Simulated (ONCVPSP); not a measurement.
# Pseudopotential generation for curium: ONCV, LDA (Perdew-Wang 92)

Aim: build the potential from the settings below, then test how well it stands in for the atom: other configurations, scattering, ghost states and the plane-wave cutoff that it needs.

Method: ONCVPSP 4.0.1, LDA (Perdew-Wang 92), scalar-relativistic.

### 1 The atom and the settings

The settings as typed:

```json
{
  "element": "curium (Cm, Z = 96)",
  "type": "optimised norm-conserving Vanderbilt (ONCV)",
  "frozen core": "[Xe] 4f14 5d10",
  "valence charge": "18",
  "reference configuration": "5f7 6s2 6p6 6d1 7s2",
  "partial waves": "6s+7s: rc 2.40 bohr, ncon 5, nbas 9, qcut 5.9 1/bohr, 2 projectors; 6p: rc 1.80 bohr, ncon 4, nbas 7, qcut 5 1/bohr, 2 projectors, debl 1.5 Ha; 6d: rc 2.70 bohr, ncon 4, nbas 9, qcut 3.6 1/bohr, 1 projector; 5f: rc 0.95 bohr, ncon 4, nbas 8, qcut 10.4 1/bohr, 2 projectors, debl 2.6 Ha",
  "local potential": "polynomial inside 0.60 bohr (lpopt 5, dvloc0 6 Ha)",
  "core correction": "Teter function, fcfact 2.25, rcfact 1.15"
}
```

The nodes and maxima of the atom's own shells, from an earlier all-electron run, set the scale for the radii.

All-electron outer shells of the reference configuration (LDA (PZ), scalar-relativistic, ld1.x):

| shell | level (eV) | outermost node (bohr) | outermost maximum (bohr) |
| --- | --- | --- | --- |
| 5d | -121.03 | 0.40 | 0.73 |
| 6s | -56.28 | 0.71 | 1.23 |
| 6p | -26.10 | 0.82 | 1.49 |
| 5f | -6.92 | 0.40 | 0.91 |
| 7s | -4.71 | 1.60 | 3.23 |
| 6d | -2.18 | 0.98 | 2.25 |
| 7p | -1.18 | 2.06 | 4.76 |

### 2 The generation run

Cm.dat reads:

```
# ATOM AND REFERENCE CONFIGURATION
# atsym  z   nc   nv     iexc    psfile
  Cm 96.00   13    5  -001012      upf
#
#   n    l    f
    1    0    2.00
    2    0    2.00
    2    1    6.00
    3    0    2.00
    3    1    6.00
    3    2   10.00
    4    0    2.00
    4    1    6.00
    4    2   10.00
    4    3   14.00
    5    0    2.00
    5    1    6.00
    5    2   10.00
    5    3    7.00
    6    0    2.00
    6    1    6.00
    6    2    1.00
    7    0    2.00
#
# PSEUDOPOTENTIAL AND OPTIMIZATION
# lmax
    3
#
#   l,   rc,      ep,       ncon, nbas, qcut
    0    2.40    0.00    5    9    5.90
    1    1.80    0.00    4    7    5.00
    2    2.70    0.00    4    9    3.60
    3    0.95    0.00    4    8   10.40
#
# LOCAL POTENTIAL
# lloc, lpopt,  rc(5),   dvloc0
    4    5    0.60    6.00
#
# VANDERBILT-KLEINMAN-BYLANDER PROJECTORs
# l, nproj, debl
    0    2    2.20
    1    2    1.50
    2    1    1.40
    3    2    2.60
#
# MODEL CORE CHARGE
# icmod, fcfact, rcfact
    3    2.25    1.15
#
# LOG DERIVATIVE ANALYSIS
# epsh1, epsh2, depsh
   -4.00    5.00    0.02
#
# OUTPUT GRID
# rlmax, drl
    6.00    0.01
#
# TEST CONFIGURATIONS
# ncnf
    4
# nvcnf
#   n    l    f
    5
    5    3    7.00
    6    0    2.00
    6    1    6.00
    6    2    1.00
    7    0    1.00
#
    5
    5    3    7.00
    6    0    2.00
    6    1    6.00
    6    2    1.00
    7    0    0.00
#
    5
    5    3    7.00
    6    0    2.00
    6    1    6.00
    6    2    0.00
    7    0    0.00
#
    5
    5    3    6.00
    6    0    2.00
    6    1    6.00
    6    2    2.00
    7    0    2.00
#
```

Command:

```console
$ oncvpsp.x < Cm.dat > Cm.out
```

The output, Cm.out (without the consistency checks and plot data):

```text
ONCVPSP  (Optimized Norm-Conservinng Vanderbilt PSeudopotential)
scalar-relativistic version 4.0.1

#   n    l    f        energy (Ha)
    1    0    2.00    -4.7366674E+03
    2    0    2.00    -9.0048388E+02
    2    1    6.00    -7.3572766E+02
    3    0    2.00    -2.3055024E+02
    3    1    6.00    -1.8532851E+02
    3    2   10.00    -1.4883837E+02
    4    0    2.00    -6.0276262E+01
    4    1    6.00    -4.5542826E+01
    4    2   10.00    -3.1678223E+01
    4    3   14.00    -1.7296084E+01
    5    0    2.00    -1.3761167E+01
    5    1    6.00    -9.0925396E+00
    5    2   10.00    -4.4477379E+00
    5    3    7.00    -2.5438686E-01
    6    0    2.00    -2.0683493E+00
    6    1    6.00    -9.5928847E-01
    6    2    1.00    -7.9990890E-02
    7    0    2.00    -1.7289390E-01

Reference configufation results
  iterations    32
  all-electron total energy (Ha)   -3.12103756D+04

Begin loop to  construct optimized pseudo wave functions
and semi-local pseudopoentials for all angular momenta

Calculating optimized projector #   1

 for l=   0

    Fraction of norm inside rc  0.981034
    Optimizing pswf for qcut=   5.90 a_B^-1,  ecut=  17.39 Ha
    Residual kinetic energy error=  2.44D-06 Ha

    Energy error per electron        Cutoff
         Ha          eV             Ha
         0.01000     0.27211        9.32
         0.00100     0.02721       12.29
         0.00010     0.00272       14.38
         0.00001     0.00027       16.51

Calculating optimized projector #   2

 for l=   0

    Fraction of norm inside rc  0.113583
    Optimizing pswf for qcut=   5.90 a_B^-1,  ecut=  17.39 Ha
    Residual kinetic energy error=  2.03D-06 Ha

    Energy error per electron        Cutoff
         Ha          eV             Ha
         0.01000     0.27211        7.37
         0.00100     0.02721       11.24
         0.00010     0.00272       13.87
         0.00001     0.00027       16.17

   Wellstate for l =  1  n =  7
     eigenvalue =   0.5407
     asymptotic potential =   1.0407
     half-point radius =  3.4022

Calculating optimized projector #   1

 for l=   1

    Fraction of norm inside rc  0.627385
    Optimizing pswf for qcut=   5.00 a_B^-1,  ecut=  12.50 Ha
    Residual kinetic energy error=  2.96D-03 Ha

    Energy error per electron        Cutoff
         Ha          eV             Ha
         0.01000     0.27211        9.99
         0.00100     0.02721       22.82
         0.00010     0.00272       43.54
         0.00001     0.00027       53.56

Calculating optimized projector #   2

 for l=   1

    Fraction of norm inside rc  0.135186
    Optimizing pswf for qcut=   5.00 a_B^-1,  ecut=  12.50 Ha
    Residual kinetic energy error=  2.37D-03 Ha

    Energy error per electron        Cutoff
         Ha          eV             Ha
         0.01000     0.27211        9.43
         0.00100     0.02721       14.44
         0.00010     0.00272       35.06
         0.00001     0.00027       48.72

Calculating optimized projector #   1

 for l=   2

    Fraction of norm inside rc  0.449322
    Optimizing pswf for qcut=   3.61 a_B^-1,  ecut=   6.51 Ha
    Residual kinetic energy error=  1.40D-04 Ha

    Energy error per electron        Cutoff
         Ha          eV             Ha
         0.01000     0.27211        3.90
         0.00100     0.02721        5.34
         0.00010     0.00272        7.28
         0.00001     0.00027       23.80

   Wellstate for l =  3  n =  6
     eigenvalue =   2.3456
     asymptotic potential =   2.8456
     half-point radius =  2.2377

Calculating optimized projector #   1

 for l=   3

    Fraction of norm inside rc  0.356743
    Optimizing pswf for qcut=  10.39 a_B^-1,  ecut=  53.98 Ha
    Residual kinetic energy error=  2.04D-02 Ha

    Energy error per electron        Cutoff
         Ha          eV             Ha
         0.01000     0.27211       60.41
         0.00100     0.02721      256.77
         0.00010     0.00272      302.05
         0.00001     0.00027      394.67

Calculating optimized projector #   2

 for l=   3

    Fraction of norm inside rc  0.119464
    Optimizing pswf for qcut=  10.39 a_B^-1,  ecut=  53.98 Ha
    Residual kinetic energy error=  1.51D-02 Ha

    Energy error per electron        Cutoff
         Ha          eV             Ha
         0.01000     0.27211       56.50
         0.00100     0.02721       89.21
         0.00010     0.00272      197.04
         0.00001     0.00027      378.75

Construct Vanderbilt / Kleinmman-Bylander projectors

B matrix Hermiticity error, ll=   0
   1   2    2.1352E-04

  Orthonormal projector coefficients  2.7870E+01  2.0583E+00

B matrix Hermiticity error, ll=   1
   1   2    2.2186E-04

  Orthonormal projector coefficients  2.0434E+01  1.6557E+00

B matrix Hermiticity error, ll=   3
   1   2    7.2573E-04

  Orthonormal projector coefficients  6.3419E+01  1.3185E+01

Model core correction analysis
  based on d2Exc/dn_idn_j

d2excae - all-electron derivatives

   -1.494515D-02   -1.462534D-02   -1.121306D-02   -4.041895D-03
   -2.114864D-03
   -1.462522D-02   -1.990060D-02   -1.627219D-02   -4.695628D-03
   -1.625542D-03
   -1.121292D-02   -1.627216D-02   -1.794094D-02   -8.803505D-03
   -3.772661D-03
   -4.041762D-03   -4.695612D-03   -8.803385D-03   -1.506451D-02
   -1.567365D-02
   -2.114655D-03   -1.625514D-03   -3.772343D-03   -1.567057D-02
   -2.080627D-02

d2excps - pseudofunction derivatives with no core correction

   -3.006204D-02   -2.521988D-02   -1.589415D-02   -4.754454D-03
   -3.006520D-03
   -2.522007D-02   -2.538103D-02   -1.889983D-02   -5.369136D-03
   -2.128820D-03
   -1.589418D-02   -1.889984D-02   -2.005336D-02   -9.384196D-03
   -3.962469D-03
   -4.754350D-03   -5.369144D-03   -9.384099D-03   -1.520789D-02
   -1.572053D-02
   -3.006370D-03   -2.128826D-03   -3.962155D-03   -1.571745D-02
   -2.085402D-02

rms 2nd derivative error    4.690170E-03

rmatch, rhocmatch    1.0577    9.5327

Teter function model core charge with specified parameters

d2excps - pseudofunction derivatives with core correction

   -2.515346D-02   -2.199196D-02   -1.482807D-02   -4.638571D-03
   -2.712969D-03
   -2.199198D-02   -2.275255D-02   -1.802450D-02   -5.263884D-03
   -1.902106D-03
   -1.482800D-02   -1.802446D-02   -1.963200D-02   -9.324099D-03
   -3.897322D-03
   -4.638455D-03   -5.263884D-03   -9.323999D-03   -1.519804D-02
   -1.571346D-02
   -2.712783D-03   -1.902085D-03   -3.897006D-03   -1.571038D-02
   -2.083320D-02

rms 2nd derivative error    3.217692E-03

Pseudoatom total energy  -96.184621

Diagnostic tests using Vanderbilt-Kleinman-Bylander pseudopotentials
  1 or more projectors used as specified by nproj input data

   l    rcore       rmatch      e in        delta e   norm test  slope test

   0   2.4004725   2.4733561  -2.0683493   0.0000024   1.0002053   1.0001923
   0   2.4004725   2.4733561  -0.1728939   0.0000010   1.0000228   1.0000171

   1   1.8013316   1.8560239  -0.9592885  -0.0000075   1.0001083   1.0001251
   1   1.8013316   1.8560239   0.5407115  -0.0000014   1.0003694   1.0003694

   2   2.7055549   2.7877014  -0.0799909   0.0000003   1.0000011   1.0000023

   3   0.9554494   0.9844590  -0.2543869   0.0002750   1.0003002   1.0003145
   3   0.9554494   0.9844590   2.3456131   0.0002565   1.0007411   1.0007411

 Testing for bound ghosts
   n   l    E NL Schr. Eq   E Basis Diag.   E Cutoff

       0                      -46.041568     61.09  WARNING - GHOST(-)
       0                       -5.900361     61.09  WARNING - GHOST(-)
   1   0       -2.068347       -2.068324     61.09
   2   0       -0.172893       -0.161498     61.09

       1                      -26.182665     68.47  WARNING - GHOST(-)
   2   1       -0.959296       -0.959091     68.47

       2                      -13.738372     46.96  WARNING - GHOST(-)
   3   2       -0.079991       -0.076728     46.96

   4   3       -0.254112       -0.215470    424.37

 Testing for highly-localized positive-energy ghosts
       l    <radius>/rc     E Basis Diag.   E Cutoff

       1        0.522220        3.950816     68.47  WARNING - GHOST(+)

       3        0.912767      276.126894    424.37  WARNING - GHOST(+)

Test configuration 0

   n   l     f        eae           eps        diff
   1   0  2.0000-4736.66744957
   2   0  2.0000 -900.48388226
   2   1  6.0000 -735.72765825
   3   0  2.0000 -230.55023761
   3   1  6.0000 -185.32850932
   3   2 10.0000 -148.83836721
   4   0  2.0000  -60.27626187
   4   1  6.0000  -45.54282625
   4   2 10.0000  -31.67822337
   4   3 14.0000  -17.29608407
   5   0  2.0000  -13.76116688
   5   1  6.0000   -9.09253961
   5   2 10.0000   -4.44773792
   5   3  7.0000   -0.25438686   -0.25411190    2.75D-04
   6   0  2.0000   -2.06834934   -2.06834695    2.39D-06
   6   1  6.0000   -0.95928847   -0.95929600   -7.53D-06
   6   2  1.0000   -0.07999089   -0.07999062    2.69D-07
   7   0  2.0000   -0.17289390   -0.17289288    1.02D-06

    Total energies and differences
      AE_ref= -3.12103756D+04  AE_tst= -3.12103756D+04  dif=  0.00D+00
      PS_ref= -9.61846208D+01  PS_tst= -9.61846208D+01  dif= -7.11D-14
      PSP excitation error=  7.11D-14

Test configuration 1

   n   l     f        eae           eps        diff
   1   0  2.0000-4736.90767035
   2   0  2.0000 -900.72309787
   2   1  6.0000 -735.96688342
   3   0  2.0000 -230.78908627
   3   1  6.0000 -185.56735734
   3   2 10.0000 -149.07718957
   4   0  2.0000  -60.51521491
   4   1  6.0000  -45.78178748
   4   2 10.0000  -31.91716935
   4   3 14.0000  -17.53498864
   5   0  2.0000  -14.00006567
   5   1  6.0000   -9.33148654
   5   2 10.0000   -4.68676251
   5   3  7.0000   -0.49315970   -0.49328846   -1.29D-04
   6   0  2.0000   -2.30790466   -2.30802343   -1.19D-04
   6   1  6.0000   -1.19813417   -1.19801851    1.16D-04
   6   2  1.0000   -0.29738338   -0.29728972    9.37D-05
   7   0  1.0000   -0.37418333   -0.37418224    1.09D-06

    Total energies and differences
      AE_ref= -3.12103756D+04  AE_tst= -3.12101045D+04  dif=  2.71D-01
      PS_ref= -9.61846208D+01  PS_tst= -9.59132704D+01  dif=  2.71D-01
      PSP excitation error= -1.59D-04

Test configuration 2

   n   l     f        eae           eps        diff
   1   0  2.0000-4737.18529059
   2   0  2.0000 -900.99924024
   2   1  6.0000 -736.24304069
   3   0  2.0000 -231.06449231
   3   1  6.0000 -185.84275868
   3   2 10.0000 -149.35257794
   4   0  2.0000  -60.79074057
   4   1  6.0000  -46.05732162
   4   2 10.0000  -32.19268033
   4   3 14.0000  -17.81042179
   5   0  2.0000  -14.27542766
   5   1  6.0000   -9.60691509
   5   2 10.0000   -4.96231652
   5   3  7.0000   -0.76787984   -0.76852661   -6.47D-04
   6   0  2.0000   -2.58394839   -2.58418264   -2.34D-04
   6   1  6.0000   -1.47197761   -1.47168151    2.96D-04
   6   2  1.0000   -0.54360776   -0.54336860    2.39D-04

    Total energies and differences
      AE_ref= -3.12103756D+04  AE_tst= -3.12096216D+04  dif=  7.54D-01
      PS_ref= -9.61846208D+01  PS_tst= -9.54301356D+01  dif=  7.54D-01
      PSP excitation error= -4.15D-04

Test configuration 3

psatom: WARNING lschvkbb convergence error n,l,iter=   3   2   4
ea(ii),et,emin,emax -8.766283E-02 -9.642911E-02 -9.642911E-02 -9.642911E-02
run_config: WARNING for fully non-local PS atom, stg. 1
 WARNING no output for configuration 4

Test configuration 4

   n   l     f        eae           eps        diff
   1   0  2.0000-4736.84799426
   2   0  2.0000 -900.67380138
   2   1  6.0000 -735.91696162
   3   0  2.0000 -230.75331309
   3   1  6.0000 -185.53158773
   3   2 10.0000 -149.04072168
   4   0  2.0000  -60.47674082
   4   1  6.0000  -45.74272128
   4   2 10.0000  -31.87799190
   4   3 14.0000  -17.49734737
   5   0  2.0000  -13.95636043
   5   1  6.0000   -9.28315976
   5   2 10.0000   -4.62874962
   5   3  6.0000   -0.39411746   -0.39766830   -3.55D-03
   6   0  2.0000   -2.18891143   -2.19606450   -7.15D-03
   6   1  6.0000   -1.04812215   -1.04737343    7.49D-04
   6   2  2.0000   -0.11183132   -0.11051220    1.32D-03
   7   0  2.0000   -0.18833298   -0.18899903   -6.66D-04

    Total energies and differences
      AE_ref= -3.12103756D+04  AE_tst= -3.12101458D+04  dif=  2.30D-01
      PS_ref= -9.61846208D+01  PS_tst= -9.59547269D+01  dif=  2.30D-01
      PSP excitation error= -5.88D-05
```

Run time: 8.4 s. Hardware: 1 thread of Intel Xeon Platinum 8259CL at 2.50GHz, shared host.

All-electron and pseudo partial waves u(r) = r·R(r), from the program's wave files:

```tsv
r (bohr)	6d AE	6d PS
0.135	-0.0297	0.0008
0.270	0.1616	0.0058
0.405	-0.0340	0.0188
0.540	-0.2192	0.0422
0.675	-0.2519	0.0772
0.810	-0.1698	0.1238
0.945	-0.0360	0.1805
1.080	0.1066	0.2443
1.215	0.2361	0.3111
1.350	0.3440	0.3767
1.485	0.4289	0.4377
1.620	0.4926	0.4913
1.755	0.5381	0.5352
1.890	0.5685	0.5675
2.025	0.5868	0.5877
2.160	0.5957	0.5971
2.295	0.5972	0.5980
2.430	0.5930	0.5933
2.565	0.5846	0.5846
2.700	0.5730	0.5730
2.835	0.5591	0.5591
2.970	0.5436	0.5436
3.105	0.5269	0.5269
3.240	0.5095	0.5095
3.375	0.4916	0.4916
3.510	0.4736	0.4736
```

Densities times 4π (e/bohr³); a dash where the program caps the true core:

```tsv
r (bohr)	pseudo valence	true core	model core
0.135	0.909	–	20.63
0.405	5.008	–	15.05
0.675	14.28	–	7.849
0.945	11.13	19.52	2.783
1.215	7.422	3.36	0.602
1.485	4.561	0.5355	0.05972
1.755	2.452	0.08471	0.0005196
2.025	1.249	0.01358	0.0004536
2.295	0.6537	0.002212	5.691e-05
2.565	0.3678	0.0003655	1.454e-05
2.835	0.2258	6.133e-05	9.082e-06
3.105	0.1495	1.038e-05	5.04e-07
3.375	0.1043	1.808e-06	1.708e-06
```

### 3 Transferability, from the output's test configurations

1 test gave no usable energy difference (5f7 6s2 6p6 6d0 7s0).

Energies count from the reference configuration 5f7 6s2 6p6 6d1 7s2; the error is all-electron less pseudo.

```csv
valence configuration,charge,ΔE all-electron (eV),error AE − PS (meV)
5f7 6s2 6p6 6d1 7s1,+1,7.379,-4.3
5f7 6s2 6p6 6d1 7s0,+2,20.519,-11
5f6 6s2 6p6 6d2 7s2,0,6.254,-1.6
```

### 4 Scattering by logarithmic derivatives

Taken from the files of the generation run. The phase is arctan(r·R′/R) of the radial function R, unwrapped, with energies in Ha. A pole is an energy at which the radial function vanishes at the test radius. The pseudo phase is shifted by a multiple of π to meet the all-electron one at the reference energy. Levels narrower than the energy grid can be missing from the poles. The last column is the largest difference on the grid between −0.5 and +0.5 Ha.

| channel | radius (bohr) | reference (Ha) | poles AE | poles PS | window around the reference with phases within 0.05 rad (Ha) | largest difference near zero (rad) |
| --- | --- | --- | --- | --- | --- | --- |
| s | 2.43 | -0.17 | -1.96, 2.65 | -1.96, 2.63 | below 4.7 | 0.000 |
| p | 1.82 | -0.96 | 0.78 | 0.78, 4.04 | below 3.3 | 0.000 |
| d | 2.74 | -0.08 | 0.59, 4.26 | 0.57, 2.70 | below 1.1 | 0.004 |
| f | 0.97 | -0.25 | none | none | the whole range | 0.000 |

Phases (rad) along the scan:

```tsv
E (Ha)	d AE	d PS	p AE	p PS
-3.98	1.418	1.418	1.230	1.230
-3.50	1.405	1.405	1.171	1.170
-3.02	1.389	1.389	1.075	1.074
-2.54	1.367	1.367	0.894	0.893
-2.06	1.336	1.335	0.477	0.476
-1.58	1.285	1.284	-0.385	-0.385
-1.10	1.184	1.183	-1.029	-1.029
-0.62	0.862	0.859	-1.299	-1.299
-0.14	-0.807	-0.808	-1.433	-1.433
0.34	-1.463	-1.466	-1.515	-1.515
0.82	-1.649	-1.665	-1.575	-1.575
1.30	-1.826	-1.932	-1.625	-1.625
1.78	-2.372	-3.872	-1.672	-1.673
2.26	-4.099	-4.565	-1.722	-1.725
2.74	-4.483	-4.723	-1.785	-1.794
3.22	-4.599	-4.893	-1.873	-1.914
3.70	-4.661	-6.050	-2.021	-2.523
4.18	-4.705	-7.574	-2.335	-4.895
4.66	-4.745	-7.729	-3.085	-5.330
```

### 5 Plane-wave cutoff and ghosts

From the same output: the cutoffs (Ha) at which the residual kinetic energy of the hardest occupied pseudo-wave falls to 1 and 0.1 mHa per electron are 257 Ha and 302 Ha.

The program's own ghost test: GHOST(-) flagged for s at -1252.9 eV, s at -160.6 eV, p at -712.5 eV, d at -373.8 eV; GHOST(+) flagged for p at 107.5 eV, f at 7513.8 eV.

Cutoff (Ha) at which the first wave of each channel reaches a given error (Ha per electron):

```tsv
error	s	p	d	f
1.0e-02	9.3	10.0	3.9	60.4
3.2e-03	10.9	12.4	4.7	152.0
1.0e-03	12.3	22.8	5.3	256.8
3.2e-04	13.3	38.7	6.0	283.4
1.0e-04	14.4	43.5	7.3	302.0
3.2e-05	15.5	47.2	10.7	325.2
1.0e-05	16.5	53.6	23.8	394.7
```

### 6 Results

```
                                                quantity                                                                value
  cutoffs for 1 and 0.1 mHa per electron, occupied waves                                                    257 Ha and 302 Ha
                                            bound ghosts  s at -1252.85 eV, s at -160.56 eV, p at -712.47 eV, d at -373.84 eV
                                          GHOST(+) flags                                            p at 108 eV, f at 7514 eV
                            largest test error (AE − PS)                   -11 meV, for 5f7 6s2 6p6 6d1 7s0 (1 test unsolved)
largest phase difference near zero energy, channels read                                                            0.004 rad
 rms error of d²Exc/dn², without and with the model core                                                    4.69 and 3.22 mHa
```

A bound ghost (s, p, d) makes it unfit for use: electrons can fall into a state that the atom doesn't have. The worst unpolarised test, 5f7 6s2 6p6 6d1 7s0, is off by 11 meV on 20.5 eV; by total energies transferability rates as good where solved. Atomic tests can pass in spite of a ghost, since they solve only for the levels asked. Of the tests 1 gave no usable energy difference, which is a warning in itself. It counts as very hard, with 257 Ha needed at the looser tolerance. At the looser tolerance the 5f wave is the slowest; 6p needs 23 Ha. Near zero energy the phases of the channels with partial waves agree within 0.004 rad. The program also flags highly localised states, GHOST(+) (p, f). These are tests on the free atom; a crystal test is still owed.
